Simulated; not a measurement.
Write a Python script for the program, Python API that makes a comparison of dispersion corrections of C2H4FGeNO, SMILES [CH3][GeH]([F])[N]=C=O. Level of theory (for the species named): PBE0, def2-SVP basis, multiplicity 1, D3BJ dispersion.

```xyz
10

C    -0.4064   -1.1031    0.8597
Ge    0.8623   -0.2209   -0.3069
F     1.6828   -1.4533   -1.2318
N     0.0878    0.9575   -1.4886
C    -0.6585    1.9174   -1.0541
O    -1.3179    2.8933   -0.6002
H    -0.9615   -0.2751    1.4317
H    -1.1441   -1.6033    0.2210
H     0.0577   -1.7377    1.5876
H     1.8809    0.5740    0.5844
```

`c2h4fgeno.py`:
```python
"""Size of D3 and D4 in C2H4FGeNO."""

import warnings

import dft
from ase import Atoms

config = {
    "basis_set": "def2-SVP",
}


def main() -> None:
    warnings.simplefilter("ignore", dft.DeckWarning)

    atoms = Atoms(["C", "Ge", "F", "N", "C", "O", "H", "H", "H", "H"], positions=[
        (-0.4064, -1.1031, 0.8597),
        (0.8623, -0.2209, -0.3069),
        (1.6828, -1.4533, -1.2318),
        (0.0878, 0.9575, -1.4886),
        (-0.6585, 1.9174, -1.0541),
        (-1.3179, 2.8933, -0.6002),
        (-0.9615, -0.2751, 1.4317),
        (-1.1441, -1.6033, 0.221),
        (0.0577, -1.7377, 1.5876),
        (1.8809, 0.574, 0.5844),
    ])
    c2h4fgeno = dft.Crystal.molecule_from_ase(atoms)

    setup = c2h4fgeno.calculation().basis(gaussian=config["basis_set"])
    for name in ["pbe0", "r2scan"]:
        for correction in ("d3bj", "d4"):
            report = setup.functional(name, dispersion=correction).run().report
            print(f"{name:8s} {correction:5s} total {report['free_energy_ev']:.5f} eV, of which dispersion {1000 * report['dispersion']['energy']['ev']:.2f} meV")


if __name__ == "__main__":
    main()
```

```console
$ python c2h4fgeno.py
pbe0     d3bj  total -64882.89001 eV, of which dispersion -182.19 meV
pbe0     d4    total -64882.88637 eV, of which dispersion -178.56 meV
r2scan   d3bj  total -64894.64708 eV, of which dispersion -59.17 meV
r2scan   d4    total -64894.64107 eV, of which dispersion -53.17 meV
```

What to keep in mind:
- Total energies depend on the basis set; only differences at equal settings carry meaning.
- The geometry is a force-field or estimated start, not a minimum of this method, and the basis set is short of its limit. D4 holds the three-body term, and d3bj doesn't.
- A dispersion term here runs with damping parameters fitted for another variant or functional.
- The script silences the warnings on its input, which a real study should read.
- Hardware and time: 9.4 s on 1 thread of AMD EPYC 9R45 (Zen 5) (shared host), peak memory 0.36 GiB.
